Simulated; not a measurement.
# EuCd2Sb2: the cost of one run

Method: DFT PBE+U (U_eff = 6 eV on Eu 4f), scalar-relativistic, plane waves, PAW.

### 1 The system as given

The structure is trigonal, space group P-3m1 (No. 164). Conventional cell: a = 4.780 Å, b = 4.780 Å, c = 7.770 Å, α = 90.00°, β = 90.00°, γ = 120.00°. Eu (site symmetry -3m) is surrounded by 6 Sb at 3.36 Å. Cd (site symmetry 3m) has 4 Sb at 2.91 to 3.02 Å as nearest neighbours. Sb (site symmetry 3m) has 4 Cd at 2.91 to 3.02 Å as nearest neighbours.

Coordinates:

```
CELL_PARAMETERS angstrom
4.78016 0.00000 0.00000
-2.39008 4.13974 0.00000
0.00000 0.00000 7.77026
ATOMIC_POSITIONS crystal
Eu 0.00000 0.00000 0.00000
Cd 0.66667 0.33333 0.36602
Cd 0.33333 0.66667 0.63398
Sb 0.66667 0.33333 0.75407
Sb 0.33333 0.66667 0.24593
```

An earlier run at PBE+U (U_eff = 6 eV on Eu 4f) left this cell at 30.753 Å³/atom and 0.04 GPa (10×10×6 mesh).

### 2 Coarse mesh, to find the state of the open shells

Input file input.yaml:

```yaml
crystal:
  lattice:
    - [4.7801634055, 0.0, 0.0]
    - [-2.3900817027, 4.1397429434, 0.0]
    - [0.0, 0.0, 15.5405261078]
  atoms:
    - { symbol: Eu, position: [0.0, 0.0, 0.0], spin: 7.0 }
    - { symbol: Cd, position: [0.6666666667, 0.3333333333, 0.1830075657] }
    - { symbol: Cd, position: [0.3333333333, 0.6666666667, 0.3169924343] }
    - { symbol: Sb, position: [0.6666666667, 0.3333333333, 0.3770356156] }
    - { symbol: Sb, position: [0.3333333333, 0.6666666667, 0.1229643844] }
    - { symbol: Eu, position: [0.0, 0.0, 0.5], spin: 7.0 }
    - { symbol: Cd, position: [0.6666666667, 0.3333333333, 0.6830075657] }
    - { symbol: Cd, position: [0.3333333333, 0.6666666667, 0.8169924343] }
    - { symbol: Sb, position: [0.6666666667, 0.3333333333, 0.8770356156] }
    - { symbol: Sb, position: [0.3333333333, 0.6666666667, 0.6229643844] }
basis:
  ecutwfc: 420
  ecutrho_ratio: 4
kpoints:
  mp_grid: { grid: [4, 4, 1] }
hamiltonian:
  xc: pbe
  hubbard: { sites: [{ species: Eu, l: f, u_eff: 6.0 }] }
scf:
  occupations: { method: gaussian, width: 0.05 }
output:
  forces: true
  stress: true
  eigenvalues: true
  populations: true
  hubbard: { sites: [{ species: Eu, l: f }] }
magnetization:
  spin_polarized: true
```

Started as:

```sh
$ dft run input.yaml --threads 8 --pin off --max-ram 22528MiB --backend cpu --events-out ev --progress --plain --runs-dir out
```

**Question.** How long does this run take on 8 threads of Arm Neoverse V2, shared host, and how much memory does it need?

About 7.8 s, with a peak of 1.4 GiB.
